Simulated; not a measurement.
GdO:

```
Gd O
1.0
     2.80181    0.00000    0.00000
     0.00000    2.80181    0.00000
     0.00000    0.00000    2.80181
Gd O
1 1
Direct
  0.00000 0.00000 0.00000
  0.50000 0.50000 0.50000
```

The cell comes from a database or a generator and needn't be the stable form of this composition.

Base run:

- Program: an electronic-structure code
- Functional: r2SCAN
- Potentials or basis: built-in PAW
- Cutoff: 500 eV
- Density cutoff: 2000 eV
- k mesh: 9 × 9 × 9
- Occupations: fermi-dirac, width 0.05 eV
- Spin: collinear spin, ferromagnetic start
- Starting moments: [7.0, 0.0] μB
- Hubbard terms: Gd f U = 1 eV

Its results: band gap on the k mesh none (metal or under the smearing width); pressure 50.7 GPa; net moment 7.56 μB per cell; site moments Gd +7.14; O +0.00 μB.

Question: After a change of settings the same cell gave: band gap on the k mesh none (metal or under the smearing width); pressure 52.2 GPa; net moment 7.59 μB per cell; site moments Gd +7.17; O -0.01 μB. Which change was it?
A. functional from r2SCAN to PBE; cutoff from 500 eV to 420 eV; density cutoff from 2000 eV to 1680 eV; hubbard terms from Gd f U = 1 eV to none; hubbard projectors from ortho-atomic (the default) to none
B. hubbard terms from Gd f U = 1 eV to Gd f U = 8 eV
C. hubbard terms from Gd f U = 1 eV to Gd f U = 3 eV

Answer: C.

Caveats: the magnetic or orbital state may not be the lowest; the pressure on the cell as given is tens of GPa; spin-orbit coupling is left out, which moves the levels of the heavy elements; a cell with one magnetic atom can't hold antiferromagnetic order, which such compounds often take; the PAW data sets come from PBE, with cores solved anew for the run's functional, which leaves a small shift of forces and pressure.

Not every run made on this cell is shown here.

Time and hardware: 7 timed runs behind this (inputs of 2 atoms) took 3 to 8.5 s of wall time each (median 8 s), on 2 threads of Arm Neoverse V2. Of these: PBE band structure, 3 s. Launch command: `dft run input.yaml --threads 2 --pin off --max-ram 5632MiB --backend cpu --events-out ev --progress --plain --runs-dir out`. The hosts were shared, and the program was a development build.
